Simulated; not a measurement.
**LiPb: single points about a listed cell**

A set of self-consistent runs on LiPb under moves of single atoms, further strains and shifts, to map its energy surface near the listed cell.

Method: DFT PBEsol, scalar-relativistic, plane waves, PAW.

1 further run of the same task is left out (set aside as unsound or not needed).

### Step 1. The system as given

Symmetry: Pm-3m, No. 221, cubic system. The conventional cell has a = 3.522 Å, b = 3.522 Å, c = 3.522 Å, α = 90.00°, β = 90.00°, γ = 90.00°. Around Li (site symmetry m-3m) lie 8 Pb at 3.05 Å. Pb (site symmetry m-3m) has 8 Li at 3.05 Å as nearest neighbours.

As a file:

```cif
data_structure
_symmetry_space_group_name_H-M 'P 1'
_symmetry_Int_Tables_number 1
_cell_length_a 3.5220
_cell_length_b 3.5220
_cell_length_c 3.5220
_cell_angle_alpha 90.000
_cell_angle_beta 90.000
_cell_angle_gamma 90.000
_cell_volume 43.69
loop_
_atom_site_label
_atom_site_type_symbol
_atom_site_fract_x
_atom_site_fract_y
_atom_site_fract_z
_atom_site_occupancy
Li1 Li 0.50000 0.50000 0.50000 1
Pb1 Pb 0.00000 0.00000 0.00000 1
```

The structure comes from the Crystallography Open Database.

### Step 2. A change within the space group

The change: strain xx, yy, zz, yz, xz, xy = -0.8, -0.8, -0.8, +0.0, +0.0, +0.0 %.

Contents of input.yaml:

```yaml
crystal:
  lattice:
    - [3.49533846, 0.0, 0.0]
    - [0.0, 3.49533846, 0.0]
    - [0.0, 0.0, 3.49533846]
  atoms:
    - { symbol: Li, position: [0.5, 0.5, 0.5] }
    - { symbol: Pb, position: [0.0, 0.0, 0.0] }
basis:
  ecutwfc: 420
kpoints:
  mp_grid: { grid: [12, 12, 12] }
hamiltonian:
  xc: pbesol
scf:
  occupations: { method: gaussian, width: 0.1 }
output:
  forces: true
  stress: true
  eigenvalues: true
```

### Step 3. A single atom displaced

Contents of input.yaml:

```yaml
crystal:
  lattice:
    - [3.522, 0.0, 0.0]
    - [0.0, 3.522, 0.0]
    - [0.0, 0.0, 3.522]
  atoms:
    - { symbol: Li, position: [0.5, 0.5, 0.5] }
    - { symbol: Pb, position: [-0.0004060193, -0.005278251, -0.0116297558] }
basis:
  ecutwfc: 420
kpoints:
  mp_grid: { grid: [10, 10, 10] }
hamiltonian:
  xc: pbesol
scf:
  occupations: { method: gaussian, width: 0.1 }
output:
  forces: true
  stress: true
  eigenvalues: true
```

Before running it: what results should come out? Wanted: for each run, case; energy; pressure; largest force.

As calculated:

```
step                             case  energy (meV/atom)  pressure (GPa)  largest force (eV/Å)  gap on the mesh (eV)
   2  a change within the space group               +0.0             0.6                  0.00                  0.00
   3          a single atom displaced              -8.4*            -0.4                  0.07                  0.00
```

Energies are counted from step 2, with the smearing taken to zero; a star marks another k mesh, which can shift energies by itself, so starred rows don't rank against the others. A gap of 0.00 means none on the mesh at this level.

Among the distorted cells of the listed formula and level the largest force, 0.07 eV/Å, comes in step 3, shared by 2 atoms. The distorted cells of the listed formula and level show no gap on the mesh. The runs treat Pb without spin-orbit coupling.

Run times: of two timed runs behind this (PBEsol single point; inputs of 2 atoms), the shorter took 2 s of wall time and the longer 16 s, on one thread (processor not recorded). The program was a development build.
